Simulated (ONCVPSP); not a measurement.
# An ONCV potential for thorium, from input to tests

Aim: build the potential from the settings below, then test how well it stands in for the atom: other configurations, scattering, ghost states and the plane-wave cutoff that it needs.

Program: ONCVPSP 4.0.1. Reference atom: PBE, scalar-relativistic, spherical and spin-unpolarised. All values are calculated.

## 1. The atom and the settings

Typed settings, in words:

```
element                 : thorium (Th, Z = 90)
type                    : optimised norm-conserving Vanderbilt (ONCV)
frozen core             : [Xe] 4f14 5d10
valence charge          : 12
reference configuration : 6s2 6p6 6d2 7s1 (charge +1)
partial waves           : 6s+7s: rc 2.65 bohr, ncon 4, nbas 7, qcut 3.4 1/bohr, 2 projectors; 6p: rc 1.85 bohr, ncon 4, nbas 7, qcut 4.8 1/bohr, 1 projector; 6d: rc 2.85 bohr, ncon 4, nbas 7, qcut 3.4 1/bohr, 2 projectors, debl 3.6 Ha; f scattering state at 0.14 Ha: rc 2.75 bohr, ncon 4, nbas 8, qcut 4.6 1/bohr, 2 projectors, debl 0.9 Ha
local potential         : polynomial inside 1.35 bohr (lpopt 5, dvloc0 0 Ha)
core correction         : polynomial model core, fcfact 0.5
```

The nodes and maxima of the atom's own shells, from an earlier all-electron run, set the scale for the radii.

All-electron outer shells of the reference configuration (PBE, scalar-relativistic, ld1.x):

| shell | level (eV) | outermost node (bohr) | outermost maximum (bohr) |
| --- | --- | --- | --- |
| 6s | -51.90 | 0.81 | 1.42 |
| 6p | -29.33 | 0.93 | 1.67 |
| 5f | -9.78 | 0.46 | 1.15 |
| 7s | -9.46 | 1.81 | 3.40 |
| 6d | -8.65 | 1.12 | 2.37 |
| 7p | -5.49 | 2.24 | 4.43 |

## 2. The generation run

Input file Th.dat:

```
# ATOM AND REFERENCE CONFIGURATION
# atsym  z   nc   nv     iexc    psfile
  Th 90.00   13    4        4      upf
#
#   n    l    f
    1    0    2.00
    2    0    2.00
    2    1    6.00
    3    0    2.00
    3    1    6.00
    3    2   10.00
    4    0    2.00
    4    1    6.00
    4    2   10.00
    4    3   14.00
    5    0    2.00
    5    1    6.00
    5    2   10.00
    6    0    2.00
    6    1    6.00
    6    2    2.00
    7    0    1.00
#
# PSEUDOPOTENTIAL AND OPTIMIZATION
# lmax
    3
#
#   l,   rc,      ep,       ncon, nbas, qcut
    0    2.65    0.00    4    7    3.40
    1    1.85    0.00    4    7    4.80
    2    2.85    0.00    4    7    3.40
    3    2.75    0.14    4    8    4.60
#
# LOCAL POTENTIAL
# lloc, lpopt,  rc(5),   dvloc0
    4    5    1.35    0.00
#
# VANDERBILT-KLEINMAN-BYLANDER PROJECTORs
# l, nproj, debl
    0    2    1.30
    1    1    2.70
    2    2    3.60
    3    2    0.90
#
# MODEL CORE CHARGE
# icmod, fcfact, rcfact
    1    0.50    0.00
#
# LOG DERIVATIVE ANALYSIS
# epsh1, epsh2, depsh
   -3.00    5.00    0.02
#
# OUTPUT GRID
# rlmax, drl
    6.00    0.01
#
# TEST CONFIGURATIONS
# ncnf
    4
# nvcnf
#   n    l    f
    4
    6    0    2.00
    6    1    6.00
    6    2    2.00
    7    0    2.00
#
    4
    6    0    2.00
    6    1    6.00
    6    2    2.00
    7    0    0.00
#
    4
    6    0    2.00
    6    1    6.00
    6    2    1.00
    7    0    0.00
#
    5
    6    0    2.00
    6    1    6.00
    6    2    1.00
    7    0    2.00
    7    1    1.00
#
```

On the command line:

```bash
$ oncvpsp.x < Th.dat > Th.out
```

The output, Th.out (without the consistency checks and plot data):

```text
ONCVPSP  (Optimized Norm-Conservinng Vanderbilt PSeudopotential)
scalar-relativistic version 4.0.1

#   n    l    f        energy (Ha)
    1    0    2.00    -4.0449957E+03
    2    0    2.00    -7.5024991E+02
    2    1    6.00    -6.2753409E+02
    3    0    2.00    -1.8820326E+02
    3    1    6.00    -1.5395871E+02
    3    2   10.00    -1.2333539E+02
    4    0    2.00    -4.7487580E+01
    4    1    6.00    -3.6297121E+01
    4    2   10.00    -2.4721054E+01
    4    3   14.00    -1.2327716E+01
    5    0    2.00    -1.0631974E+01
    5    1    6.00    -7.2251676E+00
    5    2   10.00    -3.5620157E+00
    6    0    2.00    -1.9073396E+00
    6    1    6.00    -1.0778846E+00
    6    2    2.00    -3.1794368E-01
    7    0    1.00    -3.4753966E-01

Reference configufation results
  iterations    21
  all-electron total energy (Ha)   -2.64473593D+04

Begin loop to  construct optimized pseudo wave functions
and semi-local pseudopoentials for all angular momenta

Calculating optimized projector #   1

 for l=   0

    Fraction of norm inside rc  0.976308
    Optimizing pswf for qcut=   3.39 a_B^-1,  ecut=   5.76 Ha
    Residual kinetic energy error=  3.96D-04 Ha

    Energy error per electron        Cutoff
         Ha          eV             Ha
         0.01000     0.27211        2.04
         0.00100     0.02721        4.78
         0.00010     0.00272       14.88
         0.00001     0.00027       19.54

Calculating optimized projector #   2

 for l=   0

    Fraction of norm inside rc  0.147189
    Optimizing pswf for qcut=   3.39 a_B^-1,  ecut=   5.76 Ha
    Residual kinetic energy error=  1.09D-03 Ha

    Energy error per electron        Cutoff
         Ha          eV             Ha
         0.01000     0.27211        2.13
         0.00100     0.02721        5.83
         0.00010     0.00272       19.19
         0.00001     0.00027       24.48

Calculating optimized projector #   1

 for l=   1

    Fraction of norm inside rc  0.521458
    Optimizing pswf for qcut=   4.79 a_B^-1,  ecut=  11.47 Ha
    Residual kinetic energy error=  1.76D-03 Ha

    Energy error per electron        Cutoff
         Ha          eV             Ha
         0.01000     0.27211        8.81
         0.00100     0.02721       13.38
         0.00010     0.00272       36.69
         0.00001     0.00027       43.58

   Wellstate for l =  2  n =  9
     eigenvalue =   3.2821
     asymptotic potential =   3.7821
     half-point radius =  4.4769

Calculating optimized projector #   1

 for l=   2

    Fraction of norm inside rc  0.537860
    Optimizing pswf for qcut=   3.39 a_B^-1,  ecut=   5.76 Ha
    Residual kinetic energy error=  3.03D-05 Ha

    Energy error per electron        Cutoff
         Ha          eV             Ha
         0.01000     0.27211        3.23
         0.00100     0.02721        4.38
         0.00010     0.00272        5.34
         0.00001     0.00027        8.15

Calculating optimized projector #   2

 for l=   2

    Fraction of norm inside rc  0.182180
    Optimizing pswf for qcut=   3.39 a_B^-1,  ecut=   5.76 Ha
    Residual kinetic energy error=  3.33D-02 Ha

    Energy error per electron        Cutoff
         Ha          eV             Ha
         0.01000     0.27211        6.54
         0.00100     0.02721        9.41
         0.00010     0.00272       25.65
         0.00001     0.00027       30.15

WARNING wellstate: localized bound state found for n= 5 l= 3
WARNING this state with energy -0.35957241
WARNING will be used for the first projector

   Wellstate for l =  3  n =  7
     eigenvalue =   0.5404
     asymptotic potential =   1.0404
     half-point radius =  7.1423

Calculating optimized projector #   1

 for l=   3

    Fraction of norm inside rc  0.924547
    Optimizing pswf for qcut=   4.60 a_B^-1,  ecut=  10.57 Ha
    Residual kinetic energy error=  7.90D-03 Ha

    Energy error per electron        Cutoff
         Ha          eV             Ha
         0.01000     0.27211       10.49
         0.00100     0.02721       31.37
         0.00010     0.00272       38.38
         0.00001     0.00027       56.33

Calculating optimized projector #   2

 for l=   3

    Fraction of norm inside rc  0.125595
    Optimizing pswf for qcut=   4.60 a_B^-1,  ecut=  10.57 Ha
    Residual kinetic energy error=  1.29D-02 Ha

    Energy error per electron        Cutoff
         Ha          eV             Ha
         0.01000     0.27211       11.01
         0.00100     0.02721       27.55
         0.00010     0.00272       44.05
         0.00001     0.00027       49.17

Construct Vanderbilt / Kleinmman-Bylander projectors

B matrix Hermiticity error, ll=   0
   1   2    1.6139E-04

  Orthonormal projector coefficients  1.0561E+01  1.2991E+00

B matrix Hermiticity error, ll=   2
   1   2    1.6298E-04

  Orthonormal projector coefficients  6.1300E+00  6.9160E-01

B matrix Hermiticity error, ll=   3
   1   2   -8.2057E-05

  Orthonormal projector coefficients -4.3825E+00 -2.8433E+00

Model core correction analysis
  based on d2Exc/dn_idn_j

d2excae - all-electron derivatives

   -2.446996D-02   -1.946183D-02   -6.061470D-03   -1.684075D-03
   -1.951224D-02   -2.070433D-02   -1.009480D-02   -1.776134D-03
   -6.361870D-03   -1.077443D-02   -9.422711D-03   -2.408169D-03
   -2.047666D-03   -2.781987D-03   -3.502661D-03   -1.723397D-03

d2excps - pseudofunction derivatives with no core correction

   -4.459317D-02   -2.249373D-02   -7.213630D-03   -4.675651D-03
   -2.254435D-02   -2.372267D-02   -1.091731D-02   -2.128832D-03
   -7.517027D-03   -1.160402D-02   -9.412977D-03   -2.574507D-03
   -5.046578D-03   -3.145180D-03   -3.680398D-03   -2.139206D-03

rms 2nd derivative error    5.332084E-03

Polynomial model core charge

d2excps - pseudofunction derivatives with core correction

   -1.829547D-02   -1.640656D-02   -6.196240D-03   -1.336457D-03
   -1.645667D-02   -2.138080D-02   -1.065983D-02   -1.523640D-03
   -6.496527D-03   -1.133947D-02   -9.437085D-03   -2.459553D-03
   -1.699903D-03   -2.529473D-03   -3.553990D-03   -1.676223D-03

rms 2nd derivative error    1.908943E-03

Pseudoatom total energy  -35.988033

Diagnostic tests using Vanderbilt-Kleinman-Bylander pseudopotentials
  1 or more projectors used as specified by nproj input data

   l    rcore       rmatch      e in        delta e   norm test  slope test

   0   2.6540760   2.7346595  -1.9073396   0.0000010   1.0001672   1.0001579
   0   2.6540760   2.7346595  -0.3475397   0.0000010   1.0000231   1.0000184

   1   1.8536789   1.9099606  -1.0778846  -0.0000059   0.9999996   1.0000224

   2   2.8516034   2.9381842  -0.3179437  -0.0000000   1.0000163   1.0000204
   2   2.8516034   2.9381842   3.2820563   0.0000136   1.0002666   1.0002666

   3   2.7510674   2.8345958  -0.3595724  -0.0000016   1.0001377   1.0001391
   3   2.7510674   2.8345958   0.5404276   0.0000096   1.0001728   1.0001728

 Testing for bound ghosts
   n   l    E NL Schr. Eq   E Basis Diag.   E Cutoff

       0                       -3.615237     27.18  WARNING - GHOST(-)
   1   0       -1.907339       -1.907326     27.18
   2   0       -0.347539       -0.343608     27.18

       1                       -2.307179     44.74  WARNING - GHOST(-)
   2   1       -1.077891       -1.077573     44.74

   3   2       -0.317944       -0.317428     31.69

   4   3       -0.359574       -0.359526     51.51

 Testing for highly-localized positive-energy ghosts
       l    <radius>/rc     E Basis Diag.   E Cutoff

       2        0.437011        4.035634     31.69  WARNING - GHOST(+)

Test configuration 0

   n   l     f        eae           eps        diff
   1   0  2.0000-4044.99569928
   2   0  2.0000 -750.24990932
   2   1  6.0000 -627.53409367
   3   0  2.0000 -188.20326406
   3   1  6.0000 -153.95871245
   3   2 10.0000 -123.33538833
   4   0  2.0000  -47.48758029
   4   1  6.0000  -36.29712088
   4   2 10.0000  -24.72105351
   4   3 14.0000  -12.32771647
   5   0  2.0000  -10.63197385
   5   1  6.0000   -7.22516764
   5   2 10.0000   -3.56201572
   6   0  2.0000   -1.90733958   -1.90733862    9.53D-07
   6   1  6.0000   -1.07788458   -1.07789052   -5.94D-06
   6   2  2.0000   -0.31794368   -0.31794372   -4.32D-08
   7   0  1.0000   -0.34753966   -0.34753870    9.53D-07

    Total energies and differences
      AE_ref= -2.64473593D+04  AE_tst= -2.64473593D+04  dif=  0.00D+00
      PS_ref= -3.59880331D+01  PS_tst= -3.59880331D+01  dif=  0.00D+00
      PSP excitation error=  0.00D+00

Test configuration 1

   n   l     f        eae           eps        diff
   1   0  2.0000-4044.77262417
   2   0  2.0000 -750.02767803
   2   1  6.0000 -627.31186251
   3   0  2.0000 -187.98095649
   3   1  6.0000 -153.73640366
   3   2 10.0000 -123.11313546
   4   0  2.0000  -47.26523905
   4   1  6.0000  -36.07479556
   4   2 10.0000  -24.49875477
   4   3 14.0000  -12.10541337
   5   0  2.0000  -10.40984848
   5   1  6.0000   -7.00316370
   5   2 10.0000   -3.34035729
   6   0  2.0000   -1.68632397   -1.68332920    2.99D-03
   6   1  6.0000   -0.85732192   -0.85723898    8.29D-05
   6   2  2.0000   -0.11335384   -0.11364205   -2.88D-04
   7   0  2.0000   -0.16218863   -0.16194388    2.45D-04

    Total energies and differences
      AE_ref= -2.64473593D+04  AE_tst= -2.64476124D+04  dif= -2.53D-01
      PS_ref= -3.59880331D+01  PS_tst= -3.62410369D+01  dif= -2.53D-01
      PSP excitation error= -6.78D-05

Test configuration 2

   n   l     f        eae           eps        diff
   1   0  2.0000-4045.25366656
   2   0  2.0000 -750.50681002
   2   1  6.0000 -627.79098846
   3   0  2.0000 -188.46018540
   3   1  6.0000 -154.21563114
   3   2 10.0000 -123.59225169
   4   0  2.0000  -47.74443584
   4   1  6.0000  -36.55393882
   4   2 10.0000  -24.97782733
   4   3 14.0000  -12.58449055
   5   0  2.0000  -10.88823896
   5   1  6.0000   -7.48116931
   5   2 10.0000   -3.81739621
   6   0  2.0000   -2.16075220   -2.16539872   -4.65D-03
   6   1  6.0000   -1.32890912   -1.32933817   -4.29D-04
   6   2  2.0000   -0.54738797   -0.54716766    2.20D-04

    Total energies and differences
      AE_ref= -2.64473593D+04  AE_tst= -2.64469116D+04  dif=  4.48D-01
      PS_ref= -3.59880331D+01  PS_tst= -3.55398629D+01  dif=  4.48D-01
      PSP excitation error= -4.50D-04

Test configuration 3

   n   l     f        eae           eps        diff
   1   0  2.0000-4045.61028006
   2   0  2.0000 -750.86517096
   2   1  6.0000 -628.14930895
   3   0  2.0000 -188.81771524
   3   1  6.0000 -154.57312420
   3   2 10.0000 -123.94999078
   4   0  2.0000  -48.10096876
   4   1  6.0000  -36.91035753
   4   2 10.0000  -25.33421126
   4   3 14.0000  -12.94081823
   5   0  2.0000  -11.24251011
   5   1  6.0000   -7.83476272
   5   2 10.0000   -4.17006466
   6   0  2.0000   -2.50558719   -2.50917998   -3.59D-03
   6   1  6.0000   -1.66203459   -1.66227266   -2.38D-04
   6   2  1.0000   -0.84059150   -0.84055932    3.22D-05

    Total energies and differences
      AE_ref= -2.64473593D+04  AE_tst= -2.64462200D+04  dif=  1.14D+00
      PS_ref= -3.59880331D+01  PS_tst= -3.48483999D+01  dif=  1.14D+00
      PSP excitation error= -3.50D-04

Test configuration 4

psatom: WARNING lschvkbb convergence error n,l,iter=   3   1   2
ea(ii),et,emin,emax -2.168710E-01 -2.385581E-01 -2.385581E-01 -2.385581E-01
run_config: WARNING for fully non-local PS atom, stg. 2
 WARNING no output for configuration 5
```

Wall time 7.6 s (1 thread, shared host).

The projector energies used in the f channel were -0.360, 0.540 Ha; the program set a typed value aside.

All-electron and pseudo partial waves u(r) = r·R(r), from the program's wave files:

```
r (bohr)    6p AE   6p PS
   0.143  -0.1505  0.0039
   0.285   0.3083  0.0192
   0.428  -0.0865  0.0540
   0.570  -0.4335  0.1132
   0.713  -0.4130  0.1985
   0.855  -0.1576  0.3062
   0.998   0.1647  0.4336
   1.140   0.4494  0.5699
   1.283   0.6615  0.7000
   1.425   0.7938  0.8013
   1.568   0.8589  0.8594
   1.710   0.8710  0.8710
   1.853   0.8457  0.8457
   1.995   0.7962  0.7962
   2.138   0.7321  0.7321
   2.280   0.6618  0.6618
   2.423   0.5897  0.5897
   2.565   0.5202  0.5202
   2.708   0.4545  0.4546
   2.850   0.3947  0.3947
   2.992   0.3408  0.3408
   3.135   0.2925  0.2925
   3.278   0.2499  0.2499
   3.420   0.2131  0.2131
   3.563   0.1808  0.1808
   3.705   0.1532  0.1532
```

Densities times 4π (e/bohr³); a dash where the program caps the true core:

```csv
r (bohr),pseudo valence,true core,model core
0.143,2.083,–,44.2
0.428,2.048,–,40.97
0.713,2.151,–,29.61
0.998,2.464,19.66,14.4
1.283,2.765,4.22,4.144
1.568,2.488,0.825,0.825
1.853,1.715,0.1581,0.1581
2.138,1.019,0.03023,0.03023
2.423,0.5771,0.005806,0.005806
2.708,0.3317,0.001123,0.001123
2.992,0.1998,0.0002198,0.0002198
3.278,0.1259,4.292e-05,4.292e-05
3.563,0.08239,8.469e-06,8.469e-06
```

## 3. The configuration tests of the same run

1 test gave no usable energy difference (6s2 6p6 6d1 7s2 7p1).

Excitation and ionisation energies from 6s2 6p6 6d2 7s1, with the error of the potential.

```tsv
valence configuration	charge	ΔE all-electron (eV)	error AE − PS (meV)
6s2 6p6 6d2 7s2	0	-6.886	-1.8
6s2 6p6 6d2 7s0	+2	12.183	-12
6s2 6p6 6d1 7s0	+3	31.001	-9.5
```

## 4. Does it scatter like the atom?

Taken from the files of the generation run. The phase is arctan(r·R′/R) of the radial function R, unwrapped, with energies in Ha. A pole is an energy at which the radial function vanishes at the test radius. The pseudo phase is shifted by a multiple of π to meet the all-electron one at the reference energy. Levels narrower than the energy grid can be missing from the poles. The last column is the largest difference on the grid between −0.5 and +0.5 Ha.

```tsv
channel	radius (bohr)	reference (Ha)	poles AE	poles PS	window around the reference with phases within 0.05 rad (Ha)	largest difference near zero (rad)
s	2.69	-0.35	-1.80, 2.00	-1.80, 1.90, 4.92	below 2.7	0.002
p	1.88	-1.08	1.11	-2.29, 1.11	-1.7 to 3.2	0.002
d	2.89	-0.32	0.33, 3.81	0.32, 3.75, 4.16	below 1.4	0.002
f	2.78	-0.36	-0.25, 2.21	-0.25, 1.60, 3.72	below 1.2	0.004
```

Phases (rad) along the scan:

```csv
E (Ha),f AE,f PS,s AE,s PS
-2.98,1.396,1.394,1.320,1.321
-2.54,1.378,1.376,1.239,1.239
-2.10,1.353,1.350,0.485,0.485
-1.66,1.316,1.312,-1.678,-1.678
-1.22,1.249,1.245,-1.842,-1.842
-0.78,1.061,1.053,-2.030,-2.030
-0.34,-1.337,-1.337,-2.559,-2.559
0.10,-1.942,-1.946,-3.877,-3.878
0.54,-2.814,-2.814,-4.391,-4.393
0.98,-4.215,-4.246,-4.558,-4.561
1.42,-4.530,-4.606,-4.642,-4.647
1.86,-4.650,-5.052,-4.698,-4.707
2.30,-4.728,-7.568,-4.744,-4.764
2.74,-4.802,-7.740,-4.792,-4.845
3.18,-4.915,-7.804,-4.855,-5.082
3.62,-5.282,-7.846,-4.968,-7.259
4.06,-7.144,-7.880,-5.322,-7.709
4.50,-7.615,-7.913,-6.930,-7.804
4.94,-7.730,-7.950,-7.536,-7.857
```

## 5. Plane-wave cutoff and ghosts

From the same output: the cutoffs (Ha) at which the residual kinetic energy of the hardest occupied pseudo-wave falls to 1 and 0.1 mHa per electron are 13 Ha and 37 Ha.

The program's own ghost test: GHOST(-) flagged for s at -98.4 eV, p at -62.8 eV; GHOST(+) flagged for d at 109.8 eV.

Cutoff (Ha) at which the first wave of each channel reaches a given error (Ha per electron):

```
  error     s     p    d     f
1.0e-02   2.0   8.8  3.2  10.5
3.2e-03   2.8  10.7  3.8  16.4
1.0e-03   4.8  13.4  4.4  31.4
3.2e-04   6.1  28.6  4.9  34.9
1.0e-04  14.9  36.7  5.3  38.4
3.2e-05  17.1  40.7  5.8  46.0
1.0e-05  19.5  43.6  8.1  56.3
```

## 6. What came out

```
                                                quantity                                           value
  cutoffs for 1 and 0.1 mHa per electron, occupied waves                                 13 Ha and 37 Ha
                                            bound ghosts                  s at -98.38 eV, p at -62.78 eV
                                          GHOST(+) flags                                     d at 110 eV
                            largest test error (AE − PS)  -12 meV, for 6s2 6p6 6d2 7s0 (1 test unsolved)
largest phase difference near zero energy, channels read                                       0.004 rad
 rms error of d²Exc/dn², without and with the model core                               5.33 and 1.91 mHa
                 projector energies reset by the program                             f: -0.360, 0.540 Ha
```

A bound ghost (s, p) makes it unfit for use: electrons can fall into a state that the atom doesn't have. The worst unpolarised test, 6s2 6p6 6d2 7s0, is off by 12 meV on 12.2 eV; by total energies transferability rates as good where solved. Atomic tests can pass in spite of a ghost, since they solve only for the levels asked. Of the tests 1 gave no usable energy difference, which is a warning in itself. By its cutoff, 13 Ha for the looser tolerance, it is soft on the atom at that tolerance. The tighter tolerance needs 37 Ha, and converged work needs a cutoff nearer that. At the looser tolerance the 6p wave is the slowest; 7s needs 6 Ha. That counts occupied waves only; other projectors can need more. Near zero energy the phases of the channels with partial waves agree within 0.004 rad. The program also flags highly localised states, GHOST(+) (d). All of this concerns the isolated atom, not yet a solid.
